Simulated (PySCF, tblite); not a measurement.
# C9H6S2Se: excited states

What do calculations give for the excited states of C9H6S2Se (`S=Cc1ccc(-c2cccs2)[se]1`)?

Programs: tblite 0.8.0 and PySCF 2.14.0, with routines of our own; each step states its level. All values are computed. Atoms count from 0.

## (1) The starting structure

18 atoms, charge 0, multiplicity 1; geometry from: force field or distance geometry start.

## (2) Relaxing the molecule with GFN2-xTB

What the job is given:

```
{"job": {"kind": "relax", "xc": "GFN2-xTB", "basis": "xTB"}, "charge": 0, "multiplicity": 1}
S      4.814100     1.768200    -1.004700
C      4.165800     0.348600    -0.569900
C      2.751000     0.166100    -0.226100
C      2.265100    -0.342500     0.934600
C      0.934300    -0.436100     1.079000
C      0.183400     0.008000     0.012400
C     -1.466100    -0.134500     0.266300
C     -2.230500     0.308500    -0.779400
C     -3.562000     0.172000    -0.552200
C     -3.859100    -0.365000     0.677300
S     -2.546000    -0.690800     1.484300
Se     1.183500     0.633900    -1.380100
H      4.864100    -0.500400    -0.506500
H      2.975400    -0.680700     1.734700
H      0.437700    -0.831100     1.982200
H     -1.809800     0.712400    -1.688100
H     -4.334900     0.469700    -1.258300
H     -4.774400    -0.599800     1.157900
```

Command:

```sh
$ OMP_NUM_THREADS=1 python excited_run.py task.json out
```

The driver reads the jobs from task.json and runs them one after another.

The log of the run:

```text
step      E/eV     max force
  0    -867.00419    6.643
  1    -868.08982    2.701
  2    -868.35551    1.402
  3    -868.45606    0.863
  4    -868.55969    0.792
  5    -868.62876    0.731
  6    -868.69596    0.580
  7    -868.75205    0.555
  8    -868.79948    0.627
  9    -868.83701    0.414
 10    -868.85595    0.376
 11    -868.86783    0.339
 12    -868.87952    0.308
 13    -868.89329    0.290
 14    -868.91139    0.329
 15    -868.93327    0.444
 16    -868.95508    0.412
 17    -868.97436    0.504
 18    -868.99377    0.525
 19    -869.01668    0.479
 20    -869.04584    0.630
 21    -869.07786    0.648
 22    -869.10655    0.499
 23    -869.12253    0.765
 24    -869.12861    0.495
 25    -869.14576    0.258
 26    -869.15283    0.213
 27    -869.16021    0.196
 28    -869.16581    0.194
 29    -869.17281    0.186
 30    -869.17812    0.157
 31    -869.18155    0.125
 32    -869.18366    0.163
 33    -869.18535    0.106
 34    -869.18666    0.089
 35    -869.18830    0.071
 36    -869.18989    0.082
 37    -869.19150    0.090
 38    -869.19272    0.100
 39    -869.19384    0.082
 40    -869.19486    0.081
 41    -869.19576    0.068
 42    -869.19646    0.064
 43    -869.19709    0.068
 44    -869.19772    0.055
 45    -869.19829    0.055
 46    -869.19877    0.051
 47    -869.19916    0.044
 48    -869.19953    0.054
 49    -869.19994    0.050
 50    -869.20033    0.056
 51    -869.20066    0.047
 52    -869.20097    0.043
 53    -869.20136    0.047
 54    -869.20184    0.065
 55    -869.20236    0.067
 56    -869.20284    0.046
 57    -869.20323    0.039
 58    -869.20357    0.037
 59    -869.20386    0.043
 60    -869.20411    0.037
 61    -869.20432    0.033
 62    -869.20450    0.029
 63    -869.20464    0.028
 64    -869.20480    0.032
 65    -869.20499    0.031
 66    -869.20520    0.027
 67    -869.20539    0.028
 68    -869.20556    0.031
 69    -869.20572    0.025
 70    -869.20585    0.023
 71    -869.20594    0.020
 72    -869.20599    0.013
 73    -869.20602    0.012
 74    -869.20606    0.011
 75    -869.20609    0.011
 76    -869.20612    0.013
 77    -869.20613    0.008
```

Step by step: (not every step is listed)

```tsv
step	energy from step 0 (eV)	largest force (eV/Å)
0	0.0000	6.6433
1	-1.0856	2.7006
2	-1.3513	1.4019
3	-1.4519	0.8634
4	-1.5555	0.7918
5	-1.6246	0.7306
6	-1.6918	0.5802
7	-1.7479	0.5547
8	-1.7953	0.6269
14	-1.9072	0.3288
20	-2.0417	0.6296
26	-2.1486	0.2133
32	-2.1795	0.1633
38	-2.1885	0.1004
44	-2.1935	0.0550
50	-2.1961	0.0564
56	-2.1987	0.0461
62	-2.2003	0.0295
68	-2.2014	0.0312
72	-2.2018	0.0130
73	-2.2018	0.0120
74	-2.2019	0.0112
75	-2.2019	0.0114
76	-2.2019	0.0130
77	-2.2019	0.0083
```

Close pairs (by a distance rule), those that changed most:

```tsv
bond	before (Å)	after (Å)	change (Å)
C5–C6	1.675	1.422	-0.253
C9–S10	1.575	1.715	+0.140
C2–Se11	2.002	1.885	-0.117
C1–C2	1.467	1.403	-0.064
C5–Se11	1.825	1.875	+0.050
C3–C4	1.342	1.392	+0.050
C7–C8	1.358	1.403	+0.046
C3–H13	1.122	1.077	-0.045
```

The next job starts from the end point, and lists it.

## (3) Infrared spectrum with GFN2-xTB

What the job is given:

```
{"job": {"kind": "ir", "xc": "GFN2-xTB", "basis": "xTB"}, "charge": 0, "multiplicity": 1}
S      4.192835     1.316566    -1.945151
C      3.943361     0.483128    -0.555126
C      2.654886     0.171048    -0.095765
C      2.268152    -0.509529     1.048404
C      0.893168    -0.644892     1.214012
C      0.116907    -0.085086     0.213612
C     -1.303404    -0.080126     0.152115
C     -2.098436     0.421393    -0.851567
C     -3.470781     0.273442    -0.598691
C     -3.719822    -0.335849     0.593211
S     -2.281847    -0.746451     1.433031
Se     1.167244     0.718536    -1.115849
H      4.792841     0.158113     0.036057
H      2.985859    -0.897349     1.752157
H      0.448064    -1.148719     2.056899
H     -1.686744     0.877817    -1.737632
H     -4.242679     0.604789    -1.269627
H     -4.668363    -0.570514     1.033614
```

The log of the run:

```text
mode    cm-1     km/mol
  1      40.9      1.87
  2      50.0      0.34
  3      73.4      2.79
  4     112.3      2.71
  5     124.4      1.68
  6     192.3      0.33
  7     228.9      1.88
  8     270.5      0.99
  9     321.1      1.08
 10     404.1      4.66
 11     424.2      3.09
 12     473.0      0.78
 13     505.2      2.56
 14     524.2      0.04
 15     543.9      5.72
 16     559.3      0.05
 17     633.3      1.49
 18     668.1     11.58
 19     725.7     14.55
 20     736.6     17.43
 21     775.9      0.56
 22     803.0      6.50
 23     805.8     20.42
 24     819.7     26.76
 25     850.8      0.91
 26     851.4      0.24
 27     857.0     35.69
 28    1002.6     26.12
 29    1063.5     23.68
 30    1077.6      6.25
 31    1086.9      4.44
 32    1154.3     24.59
 33    1175.5      5.40
 34    1194.7      2.34
 35    1201.4      0.61
 36    1255.4    111.29
 37    1331.7     45.24
 38    1378.6      2.92
 39    1407.8    462.87
 40    1433.6     25.58
 41    1495.8     31.87
 42    1537.3      4.09
 43    2998.4     19.20
 44    3091.1      9.26
 45    3098.1     16.44
 46    3110.5     15.77
 47    3135.1     15.47
 48    3166.5      3.01
```

Which atoms move in the most intense modes:

```tsv
cm⁻¹	km/mol	atoms
820	26.8	C6 26 %, C5 26 %, C9 11 %
857	35.7	C9 49 %, S10 15 %, H17 11 %
1003	26.1	C1 47 %, S0 22 %, H12 16 %
1255	111.3	H14 18 %, C1 17 %, C3 11 %
1332	45.2	C8 16 %, C7 13 %
1408	462.9	C5 22 %, C2 21 %, C3 16 %, C4 12 %
1434	25.6	C8 28 %, C7 18 %, C4 16 %, C9 13 %
1496	31.9	C2 25 %, C4 14 %, C3 14 %, C5 11 %
```

## (4) Excited states: TDA PBE0/def2-SVP

The job, as its differences from that of step 3:

```diff
@@ -1,2 +1,2 @@
-{"job": {"kind": "ir", "xc": "GFN2-xTB", "basis": "xTB"}, "charge": 0, "multiplicity": 1}
+{"job": {"kind": "states", "xc": "PBE0", "basis": "def2-SVP", "tda": true, "soc": true, "nstates": 8, "ntriplets": 6, "nquad": 4}, "charge": 0, "multiplicity": 1}
 S      4.192835     1.316566    -1.945151
```

Method: TDA PBE0/def2-SVP excited states, vertical, gas phase, spin-orbit mean-field couplings.

The log of the run:

```text
coarse grid: 81416 points
cycle   1  E = -3542.6612610753  dE =  1.471e+00  |g| = 4.033e-01  |ddm| = 5.661e+00
cycle   2  E = -3542.5773978387  dE =  8.386e-02  |g| = 6.491e-01  |ddm| = 1.684e+00
cycle   3  E = -3542.7069077438  dE = -1.295e-01  |g| = 1.641e-01  |ddm| = 1.230e+00
cycle   4  E = -3542.7137605009  dE = -6.853e-03  |g| = 6.958e-02  |ddm| = 2.931e-01
cycle   5  E = -3542.7151108829  dE = -1.350e-03  |g| = 2.334e-02  |ddm| = 1.256e-01
cycle   6  E = -3542.7152569679  dE = -1.461e-04  |g| = 9.122e-03  |ddm| = 3.915e-02
cycle   7  E = -3542.7152796551  dE = -2.269e-05  |g| = 2.896e-03  |ddm| = 1.528e-02
cycle   8  E = -3542.7152819376  dE = -2.283e-06  |g| = 9.021e-04  |ddm| = 4.968e-03
final grid: 169672 points
cycle   9  E = -3542.7153237884  dE =  5.368e-07  |g| = 1.710e-03  |ddm| = 3.672e-03
cycle  10  E = -3542.7153206792  dE =  3.109e-06  |g| = 3.708e-03  |ddm| = 6.589e-03
cycle  11  E = -3542.7153245767  dE = -3.897e-06  |g| = 3.742e-04  |ddm| = 4.714e-03
cycle  12  E = -3542.7153246162  dE = -3.956e-08  |g| = 4.286e-05  |ddm| = 4.690e-04
cycle  13  E = -3542.7153246168  dE = -5.220e-10  |g| = 1.841e-05  |ddm| = 8.535e-05
converged SCF energy = -3542.7153246168

Singlet excitations
state   eV       nm        f     d(h-e)  d(exc)  Lambda  PR(NTO)  |dmu|/D   mu/D   main configurations
  1   2.0610   601.6   0.00009   2.075   3.861   0.437   1.002    3.847    0.788   H-1->L 0.96
  2   3.2914   376.7   0.82791   1.015   4.471   0.733   1.175    1.350    5.432   H->L 0.87
  3   3.6374   340.9   0.06288   1.237   3.881   0.672   1.061    2.254    6.269   H-2->L 0.92
  4   4.2667   290.6   0.00591   0.989   5.545   0.646   1.789    2.761    6.699   H-3->L 0.55, H->L+1 0.31, H-4->L 0.12
  5   4.2936   288.8   0.00047   4.447   5.668   0.292   1.007                     H-1->L+1 0.92
  6   4.3521   284.9   0.02246   2.669   5.377   0.699   1.518                     H-4->L 0.40, H-3->L 0.38, H->L+1 0.19
  7   4.9641   249.8   0.00840   0.784   3.818   0.406   1.038                     H->L+2 0.96
  8   5.0169   247.1   0.26996   0.357   3.800   0.650   3.039                     H-1->L+2 0.30, H->L+1 0.30, H-4->L 0.26

Triplet excitations (Tamm-Dancoff)
state   eV     d(h-e)  d(exc)  Lambda  PR(NTO)   main configurations
  1   1.6118   0.302   4.072   0.757   1.055   H->L 0.94
  2   1.6482   1.862   3.685   0.434   1.004   H-1->L 0.93
  3   2.7151   0.573   3.503   0.688   1.247   H-2->L 0.84, H->L+1 0.09
  4   3.1110   0.100   3.408   0.773   1.981   H-4->L 0.41, H->L+1 0.37, H-2->L 0.12
  5   3.6920   2.713   4.619   0.572   1.061   H-3->L 0.79, H-3->L+1 0.08
  6   3.8389   1.141   4.875   0.796   1.697   H->L+1 0.45, H-4->L 0.37
S1 - T1 = 0.4492 eV

Spin-orbit couplings |<S|Hso|T>| (cm-1)
             T1       T2       T3       T4       T5       T6
S0       12.789  127.259    0.815    1.168    0.846    4.383
S1       90.951    8.173  100.335   38.879   17.362   42.903
S2        8.932  111.082    4.551    4.483    0.888    3.696
S3        8.149   88.226    1.241    7.529    1.933    6.454
S4        2.634   48.910    6.422    3.246    0.454    1.963
S5        7.270    2.117   39.827   48.034    5.036   35.523
S6        2.265   17.001    4.843    1.720    2.158    0.392
S7      178.724    6.976   31.160   43.748    5.676   11.583
S8       20.445  117.822    6.649   12.490    2.833    4.207
T1 sublevels (cm-1): 0.000 0.068 23.415   radiative rates (1/s): 0.689 37.4 77.4
```

It took 75 s on 1 thread of Arm Neoverse V2, shared host; peak memory 1.1 GiB.

Key values:

```tsv
quantity	value
S1 less T1	0.45 eV
```

## (5) What came out

| quantity | value |
| --- | --- |
| strongest single infrared mode (GFN2-xTB) | 1408 cm⁻¹, 463 km/mol |
| zero-point energy (GFN2-xTB) | 72.6 kcal/mol |
| S1 less T1 (step 4, TDA PBE0/def2-SVP) | 0.45 eV |

In words: No mode is imaginary among the 48: a minimum at this level. The strongest single mode, at 1408 cm⁻¹, is spread over several atoms, C5, C2, C3, C4 among them. GFN2-xTB is a fitted tight-binding method: band positions and strengths are rough. Its intensities can rank the bands wrongly. Scalar relativity is left out for the heavy atoms. In step 4, the number of triplets below S1 is 2, and the largest singlet-triplet spin-orbit coupling is S7–T1, 178.72 cm⁻¹.
